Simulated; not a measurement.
# Ag started in the widest void in zincblende CdS, 65 atoms, charge +1, part 2 of 2

PAW. Earlier steps stand in the parts before.

**5. Single point with HSE06**

Contents of in.yaml:

```yaml
crystal:
  lattice:
    - [11.648985, 0.000000, 0.000000]
    - [0.000000, 11.648985, 0.000000]
    - [0.000000, 0.000000, 11.648985]
  atoms:
    - { symbol: Cd, position: [0.999793, 0.999276, 0.998753] }
    - { symbol: Cd, position: [0.003016, 0.002485, 0.499959] }
    - { symbol: Cd, position: [0.996879, 0.497636, 0.996767] }
    - { symbol: Cd, position: [0.997952, 0.499119, 0.500760] }
    - { symbol: Cd, position: [0.498159, 0.996335, 0.996760] }
    - { symbol: Cd, position: [0.499638, 0.997444, 0.500753] }
    - { symbol: Cd, position: [0.499130, 0.498611, 0.001633] }
    - { symbol: Cd, position: [0.512123, 0.511567, 0.524164] }
    - { symbol: Cd, position: [0.245283, 0.244769, 0.001061] }
    - { symbol: Cd, position: [0.254613, 0.254096, 0.495602] }
    - { symbol: Cd, position: [0.253017, 0.755137, 0.994349] }
    - { symbol: Cd, position: [0.244825, 0.748979, 0.505277] }
    - { symbol: Cd, position: [0.755663, 0.252504, 0.994341] }
    - { symbol: Cd, position: [0.749499, 0.244298, 0.505274] }
    - { symbol: Cd, position: [0.748345, 0.747823, 0.001764] }
    - { symbol: Cd, position: [0.755940, 0.755420, 0.497020] }
    - { symbol: Cd, position: [0.249275, 0.997493, 0.250349] }
    - { symbol: Cd, position: [0.250198, 0.002455, 0.747159] }
    - { symbol: Cd, position: [0.226464, 0.512106, 0.239026] }
    - { symbol: Cd, position: [0.249294, 0.499219, 0.752159] }
    - { symbol: Cd, position: [0.753511, 0.996202, 0.251567] }
    - { symbol: Cd, position: [0.751175, 0.999230, 0.750442] }
    - { symbol: Cd, position: [0.748793, 0.498863, 0.250879] }
    - { symbol: Cd, position: [0.753601, 0.497819, 0.753578] }
    - { symbol: Cd, position: [0.998015, 0.248763, 0.250348] }
    - { symbol: Cd, position: [0.002978, 0.249675, 0.747151] }
    - { symbol: Cd, position: [0.996722, 0.752985, 0.251551] }
    - { symbol: Cd, position: [0.999754, 0.750653, 0.750443] }
    - { symbol: Cd, position: [0.512579, 0.225915, 0.238942] }
    - { symbol: Cd, position: [0.499737, 0.248765, 0.752165] }
    - { symbol: Cd, position: [0.499385, 0.748269, 0.250881] }
    - { symbol: Cd, position: [0.498338, 0.753073, 0.753565] }
    - { symbol: S, position: [0.122455, 0.121936, 0.127443] }
    - { symbol: S, position: [0.129725, 0.129200, 0.619977] }
    - { symbol: S, position: [0.116709, 0.635291, 0.113650] }
    - { symbol: S, position: [0.122398, 0.621475, 0.627165] }
    - { symbol: S, position: [0.635825, 0.116176, 0.113637] }
    - { symbol: S, position: [0.621998, 0.121876, 0.627167] }
    - { symbol: S, position: [0.623130, 0.622606, 0.126558] }
    - { symbol: S, position: [0.636465, 0.635939, 0.633386] }
    - { symbol: S, position: [0.372192, 0.371693, 0.125410] }
    - { symbol: S, position: [0.377229, 0.376704, 0.625991] }
    - { symbol: S, position: [0.375582, 0.874029, 0.125609] }
    - { symbol: S, position: [0.373759, 0.873285, 0.624790] }
    - { symbol: S, position: [0.874554, 0.375063, 0.125604] }
    - { symbol: S, position: [0.873798, 0.373234, 0.624792] }
    - { symbol: S, position: [0.874544, 0.874031, 0.122672] }
    - { symbol: S, position: [0.878198, 0.877674, 0.624575] }
    - { symbol: S, position: [0.377048, 0.123088, 0.372481] }
    - { symbol: S, position: [0.373668, 0.124466, 0.875823] }
    - { symbol: S, position: [0.372399, 0.624358, 0.377805] }
    - { symbol: S, position: [0.375688, 0.623490, 0.875020] }
    - { symbol: S, position: [0.873830, 0.124363, 0.375754] }
    - { symbol: S, position: [0.878027, 0.124738, 0.871553] }
    - { symbol: S, position: [0.874747, 0.623641, 0.373988] }
    - { symbol: S, position: [0.874696, 0.626315, 0.875340] }
    - { symbol: S, position: [0.123604, 0.376529, 0.372492] }
    - { symbol: S, position: [0.124992, 0.373147, 0.875811] }
    - { symbol: S, position: [0.124886, 0.873295, 0.375748] }
    - { symbol: S, position: [0.125257, 0.877507, 0.871558] }
    - { symbol: S, position: [0.624891, 0.371871, 0.377799] }
    - { symbol: S, position: [0.624008, 0.375165, 0.875019] }
    - { symbol: S, position: [0.624160, 0.874227, 0.373990] }
    - { symbol: S, position: [0.626837, 0.874163, 0.875331] }
    - { symbol: Ag, position: [0.415052, 0.414473, 0.335335] }
  symmetry: { detect: false }
kpoints:
  mp_grid: { grid: [1, 1, 1], shift: [0.25, 0.25, 0.25] }
hamiltonian:
  xc: hse06
total_charge: 1
scf:
  occupations: { method: fermi_dirac, width: 0.01 }
output:
  forces: true
  eigenvalues: true
  populations: true
  charged_corrections: { epsilon: 8.9 }
  eigenstates: { kpoints: [[0.25, 0.25, 0.25]], e_range: [-6.0, 6.0], localisation: true }
```

On the command line:

```console
$ dft run in.yaml --threads 8 --pin off --max-ram 118750MiB --runs-dir r --events-out ev --progress --plain --backend cuda --devices 0,
```

From the report of the run (the log itself wasn't saved):

| item | value |
| --- | --- |
| plane waves | 31031 |
| k points | 1 |
| bands | 510 |
| electrons | 850 |
| SCF iterations | 19 |
| outer exchange loops | 2 |
| free energy (eV) | -300790.2631 |
| E at zero smearing (eV) | -300790.2631 |
| Fermi energy (eV) | 7.926 |
| largest force (eV/Å) | 0.099 on atom 10 |
| monopole term (eV) | 0.197 |

Wall time 56 s (1 × NVIDIA GB300 Max-Q with 8 threads of Arm Neoverse-V2, shared host); peak host memory 5.3 GiB.

Spacing of the frontier levels at the single k point (¼, ¼, ¼): 2.96 eV (6.445 to 9.407 eV). This point lies off Γ, so the spacing can exceed the gap by much.

Frontier states and how far they spread:

| level (eV) | spin | filling | atoms sharing it | main element | its share | largest atom |
| --- | --- | --- | --- | --- | --- | --- |
| -0.49 | both | 2.00 | 32.2 | S | 0.78 | – |
| -0.44 | both | 2.00 | 33.4 | S | 0.77 | – |
| -0.36 | both | 2.00 | 39.5 | S | 0.80 | – |
| -0.35 | both | 2.00 | 37.8 | S | 0.78 | – |
| -0.31 | both | 2.00 | 39.8 | S | 0.78 | – |
| -0.03 | both | 2.00 | 45.3 | S | 0.81 | – |
| 0.00 | both | 2.00 | 44.8 | S | 0.81 | – |
| 2.96 | both | 0.00 | 57.5 | Cd | 0.49 | – |

**6. Outcome**

The summary covers parts 1 to 2.

```
                   level         time  top filled to lowest empty (eV)
      PBEsol, relaxation  6.7 s (GPU)                             1.90
                   HSE06   59 s (GPU)                             3.00
HSE06, at the band's top   56 s (GPU)                             2.96
```

| quantity | value |
| --- | --- |
| relaxation | 4 recorded steps, 1.50 eV gained |
| largest shift | 0.30 Å (Cd8) |
| barrier forwards, backwards | 0.05, 0.31 eV |
| jump | Ag by 2.52 Å |
| band iterations | 4 |
| top less start by HSE06 | 0.10 eV |

**What this shows.** Relaxation gains 1.50 eV, with shifts up to 0.30 Å (Cd8). The cell's size and k points aren't converged for it. The top is a first-order saddle. On the same two geometries HSE06 gives 0.10 eV. At the same k points, PBEsol gives a spacing 1.10 eV smaller than the 3.00 eV of HSE06. In a defect cell this spacing can involve defect levels, so it need not be the gap.
